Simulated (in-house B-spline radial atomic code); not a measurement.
# Hs⁸⁶⁺: binding energies from hole states

Aim: binding energies of the shells of Hs⁸⁶⁺, from runs with electrons taken out, set against the orbital energies of the parent.

Program: in-house B-spline radial atomic code version 1. Level of theory: Dirac-Hartree-Fock, average of configuration, Fermi nucleus, basis-set limit. These are calculated values, not measurements, unless marked.

## (1) What is computed

```
element       : hassium (Z = 108)
charge        : +86
electrons     : 22
configuration : [Ar] 3d4
Hamiltonian   : Dirac-Coulomb
nucleus       : Fermi, rms radius 5.967 fm
```

The outer shells:

[Ar] 3d4
```
[Ar] core
3d [↑ ][↑ ][↑ ][↑ ][  ]
```

The boxes draw the filling by Hund's rule, which heavy ions in jj coupling don't follow; these runs average over all states of the configuration.

Settings, as recorded:

```ini
Z = 108
electrons = 22.0
configuration = [Ar] 3d4
hamiltonian = dirac
method = hf
spin_polarised = False
nucleus = fermi
rms_radius = 5.966643181944908
mass_number = 269
atomic_mass = 269.133649
speed_of_light = 137.035999084
```

From the earlier run of the reference: total energy -33532.013882 hartree. Levels, eight at most:

```
orbital  occupation  energy (eV)  <r> (bohr)
  2s1/2           2     -42600.2     0.04295
  2p1/2           2     -41619.2     0.03373
  2p3/2           4     -32680.9     0.04614
  3s1/2           2     -16210.7      0.1098
  3p1/2           2     -15792.0      0.1016
  3p3/2           4     -13440.4      0.1212
  3d3/2         1.6     -12932.7      0.1028
  3d5/2         2.4     -12496.5      0.1082
```

## (2) The 1s hole

Changes to the settings of step 1:

```diff
@@ -1,4 +1,4 @@
 Z = 108
-electrons = 22.0
-configuration = [Ar] 3d4
+electrons = 21.0
+configuration = 1s1 2s2 2p6 3s2 3p6 3d4
 hamiltonian = dirac
```

Results of the run (chosen fields of its result record, rounded):

```text
{
  "status": "converged",
  "scf [iteration, energy, orbital gradient]": [
    [1, -26739.9657251, 21.5],
    [2, -26835.9160156, 0.951],
    [3, -26836.1479829, 0.45],
    [4, -26836.1996023, 0.213],
    [5, -26836.2143339, 0.0113],
    [6, -26836.2143811, 2.9e-05],
    [7, -26836.2143811, 6.17e-07]
  ],
  "energy [hartree]": {"total": -26836.2143811, "kinetic": 38298.748828, "nuclear": -67632.1983315, "coulomb": 2722.86423206, "exact_exchange": -225.6291097},
  "breit [hartree]": {"gaunt": 30.47641, "retardation": -3.679419, "frequency_dependence": -1.091064},
  "qed [hartree]": {"self_energy": 45.20929, "uehling": -14.68848, "wichmann_kroll": 0.9064233},
  "recoil [hartree]": 0.03682287,
  "total_with_corrections [hartree]": -26779.0443991,
  "orbitals [hartree, bohr; first row names the columns]": [
    ["name", "occ", "eps", "<r>"],
    ["1s1/2", 1.0, -6786.7355, 0.010498],
    ["2s1/2", 2.0, -1593.5308, 0.042585],
    ["2p1/2", 2.0, -1566.1072, 0.033255],
    ["2p3/2", 4.0, -1225.8146, 0.045691],
    ["3s1/2", 2.0, -607.96611, 0.10878],
    ["3p1/2", 2.0, -594.50582, 0.10026],
    ["3p3/2", 4.0, -504.89433, 0.1199],
    ["3d3/2", 1.6, -486.33855, 0.10154],
    ["3d5/2", 2.4, -469.60261, 0.10705]
  ],
  "sum_r [bohr^k]": {"-1": 626.6014, "1": 1.662018, "2": 0.1866263},
  "energy_minus_base [hartree]": 6695.7995,
  "energy_minus_base_with_corrections [hartree]": 6647.41777
}
```

Wall time 0.35 s (1 thread, shared host).

energy_minus_base is the energy less that of the reference run.

## (3) The 2s hole

Changes to the settings of step 2:

```diff
@@ -2,3 +2,3 @@
 electrons = 21.0
-configuration = 1s1 2s2 2p6 3s2 3p6 3d4
+configuration = 1s2 2s1 2p6 3s2 3p6 3d4
 hamiltonian = dirac
```

From the record:

```text
{
  "status": "converged",
  "scf [iteration, energy, orbital gradient]": [
    [1, -31887.8788128, 20.5],
    [2, -31966.8467334, 1.11],
    [3, -31967.0176931, 0.526],
    [4, -31967.055946, 0.249],
    [5, -31967.0669425, 0.0131],
    [6, -31967.0669746, 1.86e-05],
    [7, -31967.0669746, 2.14e-07]
  ],
  "energy [hartree]": {"total": -31967.0669746, "kinetic": 46047.508849, "nuclear": -80659.8131138, "coulomb": 2933.51335827, "exact_exchange": -288.276068162},
  "breit [hartree]": {"gaunt": 60.54396, "retardation": -5.607789, "frequency_dependence": -2.116062},
  "qed [hartree]": {"self_energy": 65.66199, "uehling": -21.81646, "wichmann_kroll": 1.355527},
  "recoil [hartree]": 0.03775422,
  "total_with_corrections [hartree]": -31869.0080573,
  "orbitals [hartree, bohr; first row names the columns]": [
    ["name", "occ", "eps", "<r>"],
    ["1s1/2", 2.0, -6725.7864, 0.010515],
    ["2s1/2", 1.0, -1585.751, 0.042906],
    ["2p1/2", 2.0, -1549.9886, 0.03358],
    ["2p3/2", 4.0, -1218.3143, 0.045938],
    ["3s1/2", 2.0, -605.58579, 0.10912],
    ["3p1/2", 2.0, -591.41094, 0.10081],
    ["3p3/2", 4.0, -503.42398, 0.12026],
    ["3d3/2", 1.6, -485.84079, 0.10173],
    ["3d5/2", 2.4, -469.26526, 0.1072]
  ],
  "sum_r [bohr^k]": {"-1": 747.4046, "1": 1.635774, "2": 0.1857439},
  "energy_minus_base [hartree]": 1564.94691,
  "energy_minus_base_with_corrections [hartree]": 1557.45411
}
```

Wall time 0.35 s (1 thread, shared host).

## (4) The 2p1/2 hole

In configurations, a minus sign after the shell means j = l − 1/2 and a plus sign j = l + 1/2; the count of electrons follows.

Changes to the settings of step 3:

```diff
@@ -2,3 +2,3 @@
 electrons = 21.0
-configuration = 1s2 2s1 2p6 3s2 3p6 3d4
+configuration = 1s2 2s2 2p-1 2p+4 3s2 3p6 3d4
 hamiltonian = dirac
```

From the record:

```text
{
  "status": "converged",
  "scf [iteration, energy, orbital gradient]": [
    [1, -31920.9337878, 20.9],
    [2, -32003.0951294, 1.18],
    [3, -32003.2662105, 0.56],
    [4, -32003.3045629, 0.266],
    [5, -32003.3156169, 0.0132],
    [6, -32003.3156482, 1.89e-05],
    [7, -32003.3156482, 3.84e-07]
  ],
  "energy [hartree]": {"total": -32003.3156482, "kinetic": 46086.8507422, "nuclear": -80695.8508279, "coulomb": 2895.21609994, "exact_exchange": -289.531662415},
  "breit [hartree]": {"gaunt": 57.64939, "retardation": -5.469808, "frequency_dependence": -2.139877},
  "qed [hartree]": {"self_energy": 69.47207, "uehling": -23.08558, "wichmann_kroll": 1.4203},
  "recoil [hartree]": 0.04241764,
  "total_with_corrections [hartree]": -31905.4267391,
  "orbitals [hartree, bohr; first row names the columns]": [
    ["name", "occ", "eps", "<r>"],
    ["1s1/2", 2.0, -6734.3065, 0.010505],
    ["2s1/2", 2.0, -1586.0425, 0.042778],
    ["2p1/2", 1.0, -1555.4922, 0.033663],
    ["2p3/2", 4.0, -1221.4962, 0.045859],
    ["3s1/2", 2.0, -606.41506, 0.10906],
    ["3p1/2", 2.0, -591.38546, 0.10069],
    ["3p3/2", 4.0, -503.92266, 0.12014],
    ["3d3/2", 1.6, -485.84842, 0.10172],
    ["3d5/2", 2.4, -469.50295, 0.10711]
  ],
  "sum_r [bohr^k]": {"-1": 747.7776, "1": 1.643558, "2": 0.186218},
  "energy_minus_base [hartree]": 1528.69823,
  "energy_minus_base_with_corrections [hartree]": 1521.03543
}
```

It took 0.35 s on 1 thread, shared host.

## (5) The 2p3/2 hole

Changes to the settings of step 4:

```diff
@@ -2,3 +2,3 @@
 electrons = 21.0
-configuration = 1s2 2s2 2p-1 2p+4 3s2 3p6 3d4
+configuration = 1s2 2s2 2p-2 2p+3 3s2 3p6 3d4
 hamiltonian = dirac
```

From the record:

```text
{
  "status": "converged",
  "scf [iteration, energy, orbital gradient]": [
    [1, -32255.9220501, 21.1],
    [2, -32331.3205526, 0.983],
    [3, -32331.4772926, 0.466],
    [4, -32331.5124333, 0.221],
    [5, -32331.5225594, 0.0116],
    [6, -32331.5225882, 1.76e-05],
    [7, -32331.5225882, 1.87e-07]
  ],
  "energy [hartree]": {"total": -32331.5225882, "kinetic": 47525.2174828, "nuclear": -82510.439391, "coulomb": 2950.91123309, "exact_exchange": -297.211913071},
  "breit [hartree]": {"gaunt": 61.04747, "retardation": -5.434371, "frequency_dependence": -1.59811},
  "qed [hartree]": {"self_energy": 69.94219, "uehling": -23.49102, "wichmann_kroll": 1.450533},
  "recoil [hartree]": 0.03997876,
  "total_with_corrections [hartree]": -32229.56592,
  "orbitals [hartree, bohr; first row names the columns]": [
    ["name", "occ", "eps", "<r>"],
    ["1s1/2", 2.0, -6722.6157, 0.010512],
    ["2s1/2", 2.0, -1582.8309, 0.042836],
    ["2p1/2", 2.0, -1549.9456, 0.033606],
    ["2p3/2", 3.0, -1219.1291, 0.046088],
    ["3s1/2", 2.0, -605.76871, 0.10917],
    ["3p1/2", 2.0, -591.22498, 0.10084],
    ["3p3/2", 4.0, -503.16082, 0.12019],
    ["3d3/2", 1.6, -485.82135, 0.10173],
    ["3d5/2", 2.4, -469.04435, 0.10726]
  ],
  "sum_r [bohr^k]": {"-1": 764.5872, "1": 1.633188, "2": 0.1855387},
  "energy_minus_base [hartree]": 1200.49129,
  "energy_minus_base_with_corrections [hartree]": 1196.89625
}
```

Wall time 0.35 s (1 thread, shared host).

## (6) The 3s hole

Changes to the settings of step 5:

```diff
@@ -2,3 +2,3 @@
 electrons = 21.0
-configuration = 1s2 2s2 2p-2 2p+3 3s2 3p6 3d4
+configuration = 1s2 2s2 2p6 3s1 3p6 3d4
 hamiltonian = dirac
```

From the record:

```text
{
  "status": "converged",
  "scf [iteration, energy, orbital gradient]": [
    [1, -32861.7594553, 24.5],
    [2, -32936.137597, 0.867],
    [3, -32936.3138526, 0.408],
    [4, -32936.353085, 0.192],
    [5, -32936.3642832, 0.0113],
    [6, -32936.3643191, 1.74e-05],
    [7, -32936.3643191, 1.67e-07]
  ],
  "energy [hartree]": {"total": -32936.364319, "kinetic": 47840.5816133, "nuclear": -83541.9683396, "coulomb": 3075.07928965, "exact_exchange": -310.056882381},
  "breit [hartree]": {"gaunt": 64.04878, "retardation": -5.918848, "frequency_dependence": -2.069646},
  "qed [hartree]": {"self_energy": 69.20425, "uehling": -23.02879, "wichmann_kroll": 1.425118},
  "recoil [hartree]": 0.03911145,
  "total_with_corrections [hartree]": -32832.6643382,
  "orbitals [hartree, bohr; first row names the columns]": [
    ["name", "occ", "eps", "<r>"],
    ["1s1/2", 2.0, -6710.0843, 0.010515],
    ["2s1/2", 2.0, -1575.3488, 0.042953],
    ["2p1/2", 2.0, -1540.1253, 0.033699],
    ["2p3/2", 4.0, -1211.0118, 0.046091],
    ["3s1/2", 1.0, -603.78701, 0.10949],
    ["3p1/2", 2.0, -587.84572, 0.10127],
    ["3p3/2", 4.0, -500.75322, 0.1208],
    ["3d3/2", 1.6, -483.15451, 0.10231],
    ["3d5/2", 2.4, -466.93299, 0.10775]
  ],
  "sum_r [bohr^k]": {"-1": 774.125, "1": 1.576199, "2": 0.1757392},
  "energy_minus_base [hartree]": 595.649563,
  "energy_minus_base_with_corrections [hartree]": 593.797828
}
```

It took 0.35 s on 1 thread, shared host.

## (7) The 3p1/2 hole

Changes to the settings of step 6:

```diff
@@ -2,3 +2,3 @@
 electrons = 21.0
-configuration = 1s2 2s2 2p6 3s1 3p6 3d4
+configuration = 1s2 2s2 2p6 3s2 3p-1 3p+4 3d4
 hamiltonian = dirac
```

From the record:

```text
{
  "status": "converged",
  "scf [iteration, energy, orbital gradient]": [
    [1, -32876.7544878, 19.9],
    [2, -32951.5583195, 0.893],
    [3, -32951.7302124, 0.424],
    [4, -32951.7685448, 0.201],
    [5, -32951.7795119, 0.0104],
    [6, -32951.7795462, 1.64e-05],
    [7, -32951.7795462, 1.48e-07]
  ],
  "energy [hartree]": {"total": -32951.7795462, "kinetic": 47860.0330945, "nuclear": -83562.2768507, "coulomb": 3061.78766504, "exact_exchange": -311.323455001},
  "breit [hartree]": {"gaunt": 63.39855, "retardation": -5.885082, "frequency_dependence": -2.102422},
  "qed [hartree]": {"self_energy": 70.11997, "uehling": -23.34382, "wichmann_kroll": 1.440642},
  "recoil [hartree]": 0.04054042,
  "total_with_corrections [hartree]": -32848.1111694,
  "orbitals [hartree, bohr; first row names the columns]": [
    ["name", "occ", "eps", "<r>"],
    ["1s1/2", 2.0, -6711.9821, 0.010513],
    ["2s1/2", 2.0, -1576.558, 0.04291],
    ["2p1/2", 2.0, -1540.4668, 0.033727],
    ["2p3/2", 4.0, -1211.8487, 0.046079],
    ["3s1/2", 2.0, -603.23254, 0.10951],
    ["3p1/2", 1.0, -589.06968, 0.10118],
    ["3p3/2", 4.0, -501.47017, 0.1207],
    ["3d3/2", 1.6, -483.01026, 0.10226],
    ["3d5/2", 2.4, -467.36456, 0.10769]
  ],
  "sum_r [bohr^k]": {"-1": 774.3231, "1": 1.583705, "2": 0.1773286},
  "energy_minus_base [hartree]": 580.234336,
  "energy_minus_base_with_corrections [hartree]": 578.350997
}
```

It took 0.35 s on 1 thread, shared host.

## (8) The 3p3/2 hole

Changes to the settings of step 7:

```diff
@@ -2,3 +2,3 @@
 electrons = 21.0
-configuration = 1s2 2s2 2p6 3s2 3p-1 3p+4 3d4
+configuration = 1s2 2s2 2p6 3s2 3p-2 3p+3 3d4
 hamiltonian = dirac
```

From the record:

```text
{
  "status": "converged",
  "scf [iteration, energy, orbital gradient]": [
    [1, -32963.5139381, 24.3],
    [2, -33037.9263093, 0.816],
    [3, -33038.1037271, 0.384],
    [4, -33038.14322, 0.18],
    [5, -33038.1544892, 0.011],
    [6, -33038.1545255, 1.37e-05],
    [7, -33038.1545255, 1.82e-07]
  ],
  "energy [hartree]": {"total": -33038.1545255, "kinetic": 48237.5244781, "nuclear": -84050.77076, "coulomb": 3088.95874795, "exact_exchange": -313.866991554},
  "breit [hartree]": {"gaunt": 64.18951, "retardation": -5.881382, "frequency_dependence": -1.932388},
  "qed [hartree]": {"self_energy": 70.24178, "uehling": -23.46466, "wichmann_kroll": 1.44944},
  "recoil [hartree]": 0.03967922,
  "total_with_corrections [hartree]": -32933.5125454,
  "orbitals [hartree, bohr; first row names the columns]": [
    ["name", "occ", "eps", "<r>"],
    ["1s1/2", 2.0, -6708.8252, 0.010515],
    ["2s1/2", 2.0, -1574.991, 0.042929],
    ["2p1/2", 2.0, -1539.434, 0.033703],
    ["2p3/2", 4.0, -1210.1954, 0.046136],
    ["3s1/2", 2.0, -602.5575, 0.10956],
    ["3p1/2", 2.0, -587.8841, 0.10131],
    ["3p3/2", 3.0, -500.99407, 0.12076],
    ["3d3/2", 1.6, -482.83075, 0.10237],
    ["3d5/2", 2.4, -466.41088, 0.10779]
  ],
  "sum_r [bohr^k]": {"-1": 778.8486, "1": 1.56535, "2": 0.1727408},
  "energy_minus_base [hartree]": 493.859357,
  "energy_minus_base_with_corrections [hartree]": 492.949621
}
```

Wall time 0.37 s (1 thread, shared host).

Radial density 4πr²n(r) and radial functions P(r) = rR(r):

```
r (bohr)      4πr²n    3p3/2   3d5/2
0.000814      46.17   0.0155  0.0001
 0.00113      65.45   0.0279  0.0002
 0.00157      90.04   0.0499  0.0005
 0.00218      119.0   0.0881  0.0012
 0.00304      149.5   0.1548  0.0030
 0.00422      174.6   0.2648  0.0075
 0.00586      186.4   0.4415  0.0184
 0.00815      179.8   0.7106  0.0443
  0.0113      161.6   1.0794  0.1024
  0.0157      153.8   1.5192  0.2283
  0.0219      174.7   1.8952  0.4851
  0.0304      198.8   1.9118  0.9432
  0.0422      175.2   1.2067  1.6498
  0.0587      123.4  -0.3759  2.5037
  0.0816      117.1  -2.2535  3.1115
   0.113      109.5  -3.1618  2.9521
   0.157      47.56  -2.4238  1.9320
   0.219      6.377  -0.9738  0.7433
   0.304     0.1925  -0.1783  0.1409
   0.423  0.0007202  -0.0110  0.0096
```

On the record's full grid the radial density has clear maxima near r = 0.0059, 0.030, 0.096 bohr.

## (9) The 3d hole

Changes to the settings of step 8:

```diff
@@ -2,3 +2,3 @@
 electrons = 21.0
-configuration = 1s2 2s2 2p6 3s2 3p-2 3p+3 3d4
+configuration = 1s2 2s2 2p6 3s2 3p6 3d3
 hamiltonian = dirac
```

From the record:

```text
{
  "status": "converged",
  "scf [iteration, energy, orbital gradient]": [
    [1, -32994.3064786, 19.8],
    [2, -33066.2711197, 0.604],
    [3, -33066.4137085, 0.287],
    [4, -33066.4457703, 0.137],
    [5, -33066.4550496, 0.00693],
    [6, -33066.4550744, 1.89e-05],
    [7, -33066.4550744, 2.19e-07]
  ],
  "energy [hartree]": {"total": -33066.4550744, "kinetic": 48290.4051909, "nuclear": -84120.8935996, "coulomb": 3083.49964442, "exact_exchange": -319.466310094},
  "breit [hartree]": {"gaunt": 64.60153, "retardation": -5.952705, "frequency_dependence": -2.046123},
  "qed [hartree]": {"self_energy": 70.41815, "uehling": -23.46565, "wichmann_kroll": 1.449758},
  "recoil [hartree]": 0.03992526,
  "total_with_corrections [hartree]": -32961.410186,
  "orbitals [hartree, bohr; first row names the columns]": [
    ["name", "occ", "eps", "<r>"],
    ["1s1/2", 2.0, -6708.5014, 0.010516],
    ["2s1/2", 2.0, -1575.7294, 0.042932],
    ["2p1/2", 2.0, -1539.8198, 0.03371],
    ["2p3/2", 4.0, -1211.0668, 0.046099],
    ["3s1/2", 2.0, -603.5024, 0.10951],
    ["3p1/2", 2.0, -588.31424, 0.10127],
    ["3p3/2", 4.0, -501.25744, 0.12074],
    ["3d3/2", 1.2, -483.52228, 0.10228],
    ["3d5/2", 1.8, -467.31308, 0.1077]
  ],
  "sum_r [bohr^k]": {"-1": 779.4978, "1": 1.579819, "2": 0.1766156},
  "energy_minus_base [hartree]": 465.558808,
  "energy_minus_base_with_corrections [hartree]": 465.05198
}
```

It took 0.33 s on 1 thread, shared host.

## (10) What the holes cost

| hole | ΔSCF (eV) | with Breit, QED, recoil (eV) | −ε of the parent (eV) | −ε less ΔSCF (eV) |
| --- | --- | --- | --- | --- |
| 1s | 182202.0 | 180885.5 | 182259.7 | 57.67 |
| 2s | 42584.4 | 42380.5 | 42600.2 | 15.82 |
| 2p1/2 | 41598.0 | 41389.5 | 41619.2 | 21.24 |
| 2p3/2 | 32667.0 | 32569.2 | 32680.9 | 13.89 |
| 3s | 16208.5 | 16158.1 | 16210.7 | 2.28 |
| 3p1/2 | 15789.0 | 15737.7 | 15792.0 | 3.03 |
| 3p3/2 | 13438.6 | 13413.8 | 13440.4 | 1.85 |
| 3d | 12668.5 | 12654.7 | - | - |

Relaxation of the remaining electrons brings each binding energy under −ε, by 57.7 eV for 1s and 1.85 eV for 3p3/2. The difference of the 1s and 2p3/2 holes gives a Kα1 line at 148316.2 eV for this charge state (with Breit, QED and recoil). The spin-orbit splitting of the 2p hole is 8820.28 eV with those corrections. A dash stands where an open shell is averaged over j, so that no single parent level belongs to the hole. Values are for the free ion, measured from the vacuum level.
